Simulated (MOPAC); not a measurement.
# GeSiH4Cl2O (SMILES Cl[SiH](Cl)[O][GeH3]) at AM1, part 2 of 2

MOPAC 23.2.5. The steps go on from the part before.

**3. The doublet cation: a structure relaxation at AM1**

Contents of cl2geh4osi.mop:

```
DOUBLET DISP UHF GNORM=0.05 CHARGE=1 CYCLES=300 AM1 AUX(PRECISION=6) THREADS=1
Cl2GeH4OSi

Cl    -1.743164 +1    -1.253517 +1     1.585184 +1
Si    -0.738834 +1     0.532626 +1     1.317921 +1
Cl     0.918685 +1     0.517893 +1     2.547890 +1
O     -0.237421 +1     0.651770 +1    -0.305781 +1
Ge     0.721758 +1    -0.373919 +1    -1.516142 +1
H     -1.597229 +1     1.659221 +1     1.631659 +1
H      1.633507 +1    -1.295507 +1    -0.690880 +1
H     -0.355392 +1    -1.126856 +1    -2.312255 +1
H      1.481235 +1     0.686222 +1    -2.327393 +1
```

Command:

```sh
mopac cl2geh4osi.mop
```

cl2geh4osi.out:

```text
MOPAC v23.2.5
AM1 CALCULATION RESULTS

 *  AM1        - The AM1 Hamiltonian to be used
 *  DOUBLET    - SPIN STATE DEFINED AS A DOUBLET
 *  UHF        - UNRESTRICTED HARTREE-FOCK CALCULATION
 *
 *
 *
 *                 CHARGE ON SYSTEM = +1
 *
 *
 *
 *  THREADS=1  - MULTI-THREADING NOT USED
 *  CYCLES=    - DO A MAXIMUM OF 300 STEPS
 *  GNORM      - EXIT WHEN GRADIENT NORM DROPS BELOW 0.050
 *  AUX        - OUTPUT AUXILIARY INFORMATION
 *  DISP       - PRINT DISPERSION AND HYDROGEN BOND ENERGIES
DOUBLET DISP UHF GNORM=0.05 CHARGE=1 CYCLES=300 AM1 AUX(PRECISION=6) THREADS=1
 Cl2GeH4OSi

   ATOM   CHEMICAL          X               Y               Z
  NUMBER   SYMBOL      (ANGSTROMS)     (ANGSTROMS)     (ANGSTROMS)

     1      Cl         -1.74316400  *  -1.25351700  *   1.58518400  *
     2      Si         -0.73883400  *   0.53262600  *   1.31792100  *
     3      Cl          0.91868500  *   0.51789300  *   2.54789000  *
     4       O         -0.23742100  *   0.65177000  *  -0.30578100  *
     5      Ge          0.72175800  *  -0.37391900  *  -1.51614200  *
     6       H         -1.59722900  *   1.65922100  *   1.63165900  *
     7       H          1.63350700  *  -1.29550700  *  -0.69088000  *
     8       H         -0.35539200  *  -1.12685600  *  -2.31225500  *
     9       H          1.48123500  *   0.68622200  *  -2.32739300  *

          CARTESIAN COORDINATES

    NO.       ATOM           X           Y           Z

     1        Cl         -1.7432     -1.2535      1.5852
     2        Si         -0.7388      0.5326      1.3179
     3        Cl          0.9187      0.5179      2.5479
     4         O         -0.2374      0.6518     -0.3058
     5        Ge          0.7218     -0.3739     -1.5161
     6         H         -1.5972      1.6592      1.6317
     7         H          1.6335     -1.2955     -0.6909
     8         H         -0.3554     -1.1269     -2.3123
     9         H          1.4812      0.6862     -2.3274

           Empirical Formula: H4 O Cl2 Si Ge  =     9 atoms

      MOLECULAR POINT GROUP   :   C1

 DOUBLET STATE CALCULATION

          UHF CALCULATION, NO. OF ALPHA ELECTRONS =   16
                           NO. OF BETA  ELECTRONS =   15

          Geometry optimization using EF

          DIAGONAL MATRIX USED AS START HESSIAN

 CYCLE:     1 TIME:   0.012 TIME LEFT:  2.00D  GRAD.:   125.068 HEAT:  102.6672
 CYCLE:     2 TIME:   0.004 TIME LEFT:  2.00D  GRAD.:   101.067 HEAT:  98.99985
 CYCLE:     3 TIME:   0.000 TIME LEFT:  2.00D  GRAD.:    59.530 HEAT:  96.16315
 CYCLE:     4 TIME:   0.004 TIME LEFT:  2.00D  GRAD.:    17.599 HEAT:  93.22387
 CYCLE:     5 TIME:   0.000 TIME LEFT:  2.00D  GRAD.:    10.737 HEAT:  92.80731
 CYCLE:     6 TIME:   0.000 TIME LEFT:  2.00D  GRAD.:     9.071 HEAT:  92.52827
 CYCLE:     7 TIME:   0.004 TIME LEFT:  2.00D  GRAD.:     6.659 HEAT:  92.39215
 CYCLE:     8 TIME:   0.000 TIME LEFT:  2.00D  GRAD.:     5.367 HEAT:  92.34134
 CYCLE:     9 TIME:   0.000 TIME LEFT:  2.00D  GRAD.:     6.000 HEAT:  92.23880
 CYCLE:    10 TIME:   0.004 TIME LEFT:  2.00D  GRAD.:     6.984 HEAT:  92.13977
[... 150 lines of further cycles ...]
 CYCLE:   161 TIME:   0.000 TIME LEFT:  2.00D  GRAD.:     0.227 HEAT:  86.89412
 CYCLE:   162 TIME:   0.000 TIME LEFT:  2.00D  GRAD.:     0.146 HEAT:  86.89429
 CYCLE:   163 TIME:   0.004 TIME LEFT:  2.00D  GRAD.:     0.328 HEAT:  86.89469
 CYCLE:   164 TIME:   0.000 TIME LEFT:  2.00D  GRAD.:     0.124 HEAT:  86.89431
 CYCLE:   165 TIME:   0.000 TIME LEFT:  2.00D  GRAD.:     0.095 HEAT:  86.89426
 CYCLE:   166 TIME:   0.004 TIME LEFT:  2.00D  GRAD.:     1.003 HEAT:  86.89551
 CYCLE:   167 TIME:   0.000 TIME LEFT:  2.00D  GRAD.:     1.358 HEAT:  86.90140
 CYCLE:   168 TIME:   0.000 TIME LEFT:  2.00D  GRAD.:     0.526 HEAT:  86.89466
 CYCLE:   169 TIME:   0.004 TIME LEFT:  2.00D  GRAD.:     0.281 HEAT:  86.89411
 CYCLE:   170 TIME:   0.000 TIME LEFT:  2.00D  GRAD.:     0.033 HEAT:  86.89409

     GRADIENT =  0.03259 IS LESS THAN CUTOFF =  0.05000

 -------------------------------------------------------------------------------
 DOUBLET DISP UHF GNORM=0.05 CHARGE=1 CYCLES=300 AM1 AUX(PRECISION=6) THREADS=1
 Cl2GeH4OSi

     GEOMETRY OPTIMISED USING EIGENVECTOR FOLLOWING (EF).
     SCF FIELD WAS ACHIEVED

                              AM1 CALCULATION

          FINAL HEAT OF FORMATION =         86.89408 KCAL/MOL =     363.56484 KJ/MOL

          TOTAL ENERGY            =     -29580.68600 KCAL/MOL = ELECTRONIC ENERGY + CORE-CORE REPULSION
          ENERGY OF ATOMS         =      29667.58008 KCAL/MOL
                              SUM =         86.89408 KCAL/MOL
          DISPERSION ENERGY       =          0.00000 KCAL/MOL
                              SUM =         86.89408 KCAL/MOL = FINAL HEAT OF FORMATION

          TOTAL ENERGY            =      -1282.73995 EV
          ELECTRONIC ENERGY       =      -3277.16599 EV
          CORE-CORE REPULSION     =       1994.42604 EV
          COSMO AREA              =        165.18 SQUARE ANGSTROMS
          COSMO VOLUME            =        161.38 CUBIC ANGSTROMS

          GRADIENT NORM           =          0.03259          =       0.01086 PER ATOM
          IONIZATION POTENTIAL    =         15.589333 EV
          ALPHA SOMO LUMO (EV)    =        -15.686 -6.229
          BETA  SOMO LUMO (EV)    =        -15.589 -7.519
          NO. OF ALPHA ELECTRONS  =         16
          NO. OF BETA  ELECTRONS  =         15
          MOLECULAR WEIGHT        =        191.6125         POINT GROUP:  Cs

          MOLECULAR DIMENSIONS (Angstroms)

            Atom       Atom       Distance
            H     9   Cl     1     5.71074
           Cl     3    H     8     5.10095
            H     6    H     7     3.74334

          SCF CALCULATIONS        =        191

          WALL-CLOCK TIME         =      0.273 SECONDS
          COMPUTATION TIME        =      0.250 SECONDS

   ATOM   CHEMICAL          X               Y               Z
  NUMBER   SYMBOL      (ANGSTROMS)     (ANGSTROMS)     (ANGSTROMS)

     1      Cl         -2.10239492  *  -0.95932878  *   1.90523620  *
     2      Si         -0.47053897  *   0.02392181  *   1.44428818  *
     3      Cl          0.66099381  *   0.83478019  *   2.82410235  *
     4       O          0.14521976  *  -0.14881199  *  -0.07026051  *
     5      Ge          0.76245721  *  -0.20686017  *  -1.85717881  *
     6       H         -1.04333123  *   1.41154790  *   0.45821554  *
     7       H          1.52272150  *  -1.53953370  *  -1.83703862  *
     8       H         -0.55648814  *  -0.18279757  *  -2.63739509  *
     9       H          1.61191282  *   1.06693511  *  -1.93022502  *

                             CARTESIAN COORDINATES

   1   Cl       -2.102394918    -0.959328783     1.905236201
   2   Si       -0.470538969     0.023921808     1.444288180
   3   Cl        0.660993811     0.834780193     2.824102349
   4    O        0.145219757    -0.148811989    -0.070260512
   5   Ge        0.762457213    -0.206860173    -1.857178807
   6    H       -1.043331230     1.411547898     0.458215544
   7    H        1.522721505    -1.539533698    -1.837038622
   8    H       -0.556488140    -0.182797572    -2.637395090
   9    H        1.611912822     1.066935111    -1.930225021

           Empirical Formula: H4 O Cl2 Si Ge  =     9 atoms

      MOLECULAR POINT GROUP   :   Cs

          ALPHA EIGENVALUES
 -43.10329 -42.74092 -41.18244 -24.07012 -21.87264 -21.48563 -21.41484 -19.42037
 -18.40911 -18.39922 -17.83144 -17.68004 -17.56430 -16.89770 -15.71501 -15.68638
  -6.22911  -6.15713  -5.48054  -5.30897  -3.09966  -3.07600  -2.83603  -2.12959

           BETA EIGENVALUES
 -43.06132 -42.68285 -40.33775 -23.79672 -21.76624 -21.41451 -20.35697 -19.31264
 -18.23078 -17.80456 -17.61658 -17.57935 -17.55984 -15.66436 -15.58933  -7.51867
  -6.17482  -5.53115  -5.46797  -4.40301  -3.07960  -3.04683  -2.70702  -2.07199

              NET ATOMIC CHARGES AND DIPOLE CONTRIBUTIONS

  ATOM NO.   TYPE          CHARGE      No. of ELECS.   s-Pop       p-Pop
    1         Cl          -0.163574        7.1636     1.97833     5.18525
    2         Si           1.412796        2.5872     0.78241     1.80480
    3         Cl          -0.163027        7.1630     1.97833     5.18470
    4          O          -0.801158        6.8012     1.84064     4.96051
    5         Ge           1.071953        2.9280     0.93763     1.99042
    6          H           0.037138        0.9629     0.96286
    7          H          -0.122999        1.1230     1.12300
    8          H          -0.136047        1.1360     1.13605
    9          H          -0.135082        1.1351     1.13508
 DIPOLE           X         Y         Z       TOTAL
 POINT-CHG.    -0.332     0.869    -0.719     1.176
 HYBRID        -0.049     0.015     0.123     0.133
 SUM           -0.381     0.885    -0.596     1.132

          ATOMIC ORBITAL ELECTRON POPULATIONS

     Atom    s        px        py        pz
    1 Cl   1.97833   1.52844   1.75281   1.90400
    2 Si   0.78241   0.63150   0.58563   0.58767
    3 Cl   1.97833   1.72469   1.80669   1.65331
    4  O   1.84064   1.77055   1.73102   1.45894
    5 Ge   0.93763   0.76962   0.82762   0.39317
    6  H   0.96286
    7  H   1.12300
    8  H   1.13605
    9  H   1.13508

                    (SZ)    =    0.500000
                    (S**2)  =    0.770633

          ATOMIC ORBITAL SPIN POPULATIONS

    Atom   Total    s     px     py     pz
         Atomic
    1 Cl  0.0195 -0.000 -0.003  0.019  0.003
    2 Si -0.0803 -0.016 -0.013 -0.034 -0.017
    3 Cl  0.0196 -0.000  0.010 -0.002  0.012
    4  O  0.2476  0.009  0.072  0.158  0.008
    5 Ge -0.0130 -0.004 -0.001 -0.007 -0.001
    6  H  0.7845  0.785
    7  H  0.0221  0.022
    8  H  0.0001  0.000
    9  H -0.0001 -0.000

 *                    *
 * JOB ENDED NORMALLY *
 *                    *

 TOTAL JOB TIME:             0.28 SECONDS

 == MOPAC DONE ==
```

Wall time 0.3 s (1 thread of Intel Xeon 6975P-C (Granite Rapids), shared host).

The path in brief:

```csv
step,energy from the first frame kept (eV),largest force (eV/Å)
0,0.0000,4.3258
7,-0.4478,0.1356
14,-0.4685,0.1682
21,-0.4748,0.0719
28,-0.4758,0.0079
35,-0.4759,0.0287
42,-0.4784,0.0450
49,-0.4884,0.0574
56,-0.5342,0.3169
63,-0.5883,0.1112
70,-0.6138,0.1312
77,-0.6598,0.2534
84,-0.6795,0.0614
91,-0.6835,0.0135
98,-0.6838,0.0040
105,-0.6838,0.0025
112,-0.6833,0.2049
119,-0.6838,0.0197
126,-0.6838,0.0042
133,-0.6837,0.0189
140,-0.6839,0.0131
147,-0.6840,0.0028
154,-0.6840,0.0185
161,-0.6840,0.0036
168,-0.6840,0.0085
169,-0.6840,0.0007
```

After the run. Bond lengths: Cl1–Si2 1.960 Å, Si2–Cl3 1.960 Å, Si2–O4 1.644 Å, O4–Ge5 1.891 Å, Ge5–H7 1.534 Å, Ge5–H8 1.533 Å, Ge5–H9 1.533 Å. Angles: Cl1–Si2–Cl3 121.5°, Cl1–Si2–O4 118.4°, Cl3–Si2–O4 118.4°, Si2–O4–Ge5 174.7°, O4–Ge5–H7 100.1°, O4–Ge5–H8 101.5°, O4–Ge5–H9 101.6°, H7–Ge5–H8 116.5°, H7–Ge5–H9 116.6°, H8–Ge5–H9 116.1°. A long bond or contact: Si2–H6 1.796 Å.

**4. Outcome**

The summary covers parts 1 to 2.

Level: AM1.

| quantity | value |
| --- | --- |
| run 1, AM1: total energy at the end | -47.50905 Eh |
| run 1, AM1: dipole moment | 2.38 D |
| run 1, AM1: HOMO energy | -11.40 eV |
| run 1, AM1: LUMO energy | -0.61 eV |
| run 1, AM1: HOMO–LUMO gap | 10.79 eV |
| run 1, AM1: heat of formation | -144.8 kcal/mol |
| doublet cation: total energy at the end | -47.13982 Eh |
| doublet cation: HOMO energy (over α and β) | -15.59 eV |
| doublet cation: LUMO energy (over α and β) | -7.52 eV |
| doublet cation: heat of formation | 86.9 kcal/mol |
| doublet cation: ⟨S²⟩ | 0.771 |
| adiabatic ionisation energy (to the doublet cation, no zero-point term) | 10.047 eV |

**Reading.** The adiabatic ionisation energy (to the doublet cation, no zero-point term) is 10.05 eV (232 kcal/mol). The optimisation (run 1, AM1) took 46 steps and changed the energy by -0.237 eV. The optimisation (doublet cation) took 169 steps and changed the energy by -0.684 eV.
